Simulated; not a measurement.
# HfN: the cost of one run

Computed with an electronic-structure code (DFT PBE, scalar-relativistic, plane waves, PAW, unless a step's input says otherwise).

3 further runs of the same task are left out: 3 set aside as unsound or not needed.

### 1 The starting structure

Symmetry: Fm-3m, No. 225, cubic system. Conventional cell: a = 4.475 Å, b = 4.475 Å, c = 4.475 Å, α = 90.00°, β = 90.00°, γ = 90.00°. Around Ta (site symmetry m-3m) lie 6 C at 2.24 Å. Around C (site symmetry m-3m) lie 6 Ta at 2.24 Å.

Coordinates:

```cif
data_structure
_symmetry_space_group_name_H-M 'P 1'
_symmetry_Int_Tables_number 1
_cell_length_a 3.1646
_cell_length_b 3.1646
_cell_length_c 3.1646
_cell_angle_alpha 60.000
_cell_angle_beta 60.000
_cell_angle_gamma 60.000
_cell_volume 22.41
loop_
_atom_site_label
_atom_site_type_symbol
_atom_site_fract_x
_atom_site_fract_y
_atom_site_fract_z
_atom_site_occupancy
Ta1 Ta 0.00000 0.00000 0.00000 1
C1 C 0.50000 0.50000 0.50000 1
```

It goes back to an entry of the Materials Project, which need not be the stable form.

It is the result of an earlier relaxation at this level (volume 11.20 Å³/atom; gap on the mesh: none (metal)).

### 2 C → N, Ta → Hf: the starting cell

The start of HfN: fractional positions of relaxed TaC, cell scaled by 1.000, a guess from tabulated radii.

### 3 A first look at the start (HfN)

input.yaml

```yaml
crystal:
  lattice:
    - [0.0, 2.2377006501, 2.2377006501]
    - [2.2377006501, 0.0, 2.2377006501]
    - [2.2377006501, 2.2377006501, 0.0]
  atoms:
    - { symbol: Hf, position: [0.0, 0.0, 0.0] }
    - { symbol: "N", position: [0.5, 0.5, 0.5] }
basis:
  ecutwfc: 420
kpoints:
  mp_grid: { grid: [8, 8, 8] }
hamiltonian:
  xc: pbe
scf:
  occupations: { method: gaussian, width: 0.1 }
output:
  forces: true
  stress: true
  eigenvalues: true
```

Command:

```bash
> dft run input.yaml --threads 1 --pin off --max-ram 2560MiB --backend cpu --events-out ev --progress --plain --runs-dir out
```

What time and memory should one allow on 1 thread of Arm Neoverse V2, shared host?

About 1 s, with a peak of 0.28 GiB.
